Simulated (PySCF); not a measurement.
# One shape, several levels: ClRb (RbCl)

Wanted: a comparison of 6 runs (RPA/SBKJC, CCSDTQ/SBKJC, NEVPT2(2,2)/SBKJC, NEVPT2(8,8)/SBKJC, QCISD(T)/SBKJC, FCI/SBKJC) of ClRb (RbCl). The job is set up through a Python script.

The results are computed with PySCF 2.14.0.

## 1. The molecule

ClRb has 2 atoms, charge 0, and is taken as a singlet. As SMILES, `[Cl][Rb]`. The start is not the relaxed shape.

Bond lengths: Cl1–Rb2 3.258 Å.

## 2. The energy at RPA/SBKJC (core potential) (run 1)

Contents of calc.py:

```python
from pyscf import gto
from pyscf.gw.rpa import RPA

molecule = gto.M(
    atom='''
Cl       0.000000       0.000000      -0.542980
Rb       0.000000       0.000000       2.714820
''',
    ecp={'Cl': 'sbkjc', 'Rb': 'sbkjc'},
    verbose=3,
    charge=0,
    basis='sbkjc',
    max_memory=1860,
)

calc0 = molecule.RHF()
calc0.conv_tol = 1e-10
calc0.kernel()
if not calc0.converged:
    calc0 = calc0.newton().run(calc0.mo_coeff, calc0.mo_occ)

rpa = RPA(calc0)
rpa.kernel()
e_exx = calc0.e_tot
energy = e_exx + rpa.e_corr
print('E(%s) = %.9f' % ('RPA', energy))
```

Launch:

```sh
$ OMP_NUM_THREADS=1 python calc.py
```

Standard output:

```text
converged SCF energy = -14.8979108539665

WARN: Even tempered Gaussians are generated as DF auxbasis for  Cl Rb

E(RPA) = -14.934857430251  E_corr = -0.0369415702083808  E_hf = -14.8979158600426
E(RPA) = -14.934852424
```

Wall time 0.62 s (1 thread of Arm Neoverse V2, shared host); peak memory 0.12 GiB.

## 3. A single-point energy at CCSDTQ/SBKJC (core potential) (run 2)

Contents of calc.py:

```python
from pyscf import gto, cc

molecule = gto.M(
    atom='Cl 0.000000 0.000000 -0.542980; Rb 0.000000 0.000000 2.714820',
    max_memory=1860,
    verbose=3,
    basis='sbkjc',
    charge=0,
    ecp={'Cl': 'sbkjc', 'Rb': 'sbkjc'},
)

mf = molecule.RHF()
mf.conv_tol = 1e-10
mf.kernel()
if not mf.converged:
    mf = mf.newton().run(mf.mo_coeff, mf.mo_occ)

mycc = cc.CCSDTQ(mf)
mycc.kernel()
etot = mycc.e_tot
print(f'total energy: {etot:.8f} hartree')
```

Launch:

```sh
$ OMP_NUM_THREADS=1 python calc.py
```

Standard output:

```text
converged SCF energy = -14.8979108539665
_make_eris_incore_RCCSDTQ

WARN: A large `blksize` is being used, which may cause large memory consumption
      for storing contraction intermediates. If memory is sufficient, consider using
      `pyscf.cc.rccsdtq_highm.RCCSDTQ` instead.

RCCSDTQ converged
E(RCCSDTQ) = -14.93506574969347   E_corr = -0.03715489572693058
E_corr(same-spin) = -0.00749107093682746
E_corr(oppo-spin) = -0.0296638247901031
total energy: -14.93506575 hartree
```

Run time: 2.4 min. Hardware: 1 thread of Arm Neoverse V2, shared host; peak memory 0.41 GiB.

Runs 3 to 5 aren't shown in full; the table further down has their settings and results.

## 4. The energy at FCI/SBKJC (core potential) (run 6)

Contents of job.py:

```python
from pyscf import gto, scf, mcscf

mol = gto.M(
    atom='''
Cl     0.000000     0.000000    -1.026083
Rb     0.000000     0.000000     5.130266
''',
    max_memory=1860,
    verbose=4,
    basis='sbkjc',
    ecp={'Cl': 'sbkjc', 'Rb': 'sbkjc'},
    unit='bohr',
)

mf = scf.RHF(mol)
mf.conv_tol = 1e-10
mf.kernel()
if not mf.converged:
    mf = mf.newton().run(mf.mo_coeff, mf.mo_occ)

cas = mcscf.CASCI(mf, mf.mo_coeff.shape[-1] - 0, (mol.nelec[0] - 0, mol.nelec[1] - 0))  # full CI above the frozen core
cas.fix_spin_(ss=0.0)
cas.kernel()
energy = cas.e_tot
print('E = %.10f Eh' % energy)
```

Launch:

```sh
$ OMP_NUM_THREADS=1 python job.py
```

Standard output:

```text
PySCF version 2.14.0

[INPUT] num. atoms = 2
[INPUT] num. electrons = 8
[INPUT] charge = 0
[INPUT] spin (= nelec alpha-beta = 2S) = 0
[INPUT] symmetry False subgroup None
[INPUT] Mole.unit = bohr
[INPUT] Symbol           X                Y                Z      unit          X                Y                Z       unit  Magmom
[INPUT]  1 Cl     0.000000000000   0.000000000000  -0.542979740112 AA    0.000000000000   0.000000000000  -1.026083000000 Bohr   0.0
[INPUT]  2 Rb     0.000000000000   0.000000000000   2.714819853158 AA    0.000000000000   0.000000000000   5.130266000000 Bohr   0.0

nuclear repulsion = 1.13703755261438
number of shells = 8
number of NR pGTOs = 32
number of NR cGTOs = 16
basis = sbkjc
ecp = {'Cl': 'sbkjc', 'Rb': 'sbkjc'}

[... 35 lines left out ...]
converged SCF energy = -14.8979108710622
[... 1 line left out ...]
******** <class 'pyscf.mcscf.casci.CASCI'> ********
CAS (4e+4e, 16o), ncore = 0, nvir = 0
natorb = False
canonicalization = True
sorting_mo_energy = False
******** <class 'pyscf.fci.addons.SpinPenaltyFCISolver'> ********
max. cycles = 200
conv_tol = 1e-08
davidson only = True
linear dependence = 1e-12
level shift = 0.001
max iter space = 12
nroots = 1
pspace_size = 400
spin = None
Density matrix diagonal elements [1.99659659e+00 1.98471223e+00 1.98625927e+00 1.98625927e+00
 1.57635534e-03 1.06645591e-03 1.06645591e-03 6.19389229e-04
 5.71390796e-04 5.71390796e-04 2.74316089e-03 1.05842486e-02
 1.23842259e-02 1.23842259e-02 1.69626408e-03 9.09068818e-04]
CASCI converged
CASCI E = -14.9350659888844  E(CI) = -16.0721035414988  S^2 = 0.0000000
E = -14.9350659889 Eh
```

Wall time 2.3 min (1 thread of Arm Neoverse V2, shared host); peak memory 0.74 GiB.

## 5. The series

```csv
run,level,energy (Eh),dipole moment (D) of the reference,HOMO energy (eV),LUMO energy (eV),wall time
1,RPA/SBKJC (core potential),-14.934852,15.00,-7.95,-0.57,0.62 s
2,CCSDTQ/SBKJC (core potential),-14.935066,15.00,-7.95,-0.57,2.4 min
3,"NEVPT2(2,2)/SBKJC (core potential)",-14.931868,15.00,-7.95,-0.57,0.78 s
4,"NEVPT2(8,8)/SBKJC (core potential)",-14.934945,15.00,-7.95,-0.57,2.8 s
5,QCISD(T)/SBKJC (core potential),-14.935093,15.00,-7.95,-0.57,0.72 s
6,FCI/SBKJC (core potential),-14.935066,15.00,-7.95,-0.57,2.3 min
```

## 6. Results

| quantity | value |
| --- | --- |
| run 6: total energy | -14.93507 Eh |
| run 6: dipole moment (Hartree–Fock density) | 15.00 D |
| run 6: HOMO energy (Hartree–Fock orbitals) | -7.95 eV |
| run 6: LUMO energy (Hartree–Fock orbitals) | -0.57 eV |
| run 6: HOMO–LUMO gap (Hartree–Fock orbitals) | 7.38 eV |
| run 6: correlation energy | -37.2 mEh |

**Reading.** Against full CI in this basis: CCSDTQ +0.0 mEh; NEVPT2(2,2) +3.2 mEh; NEVPT2(8,8) +0.1 mEh; QCISD(T) -0.0 mEh. All runs together took 4.8 min, the longest 2.4 min.
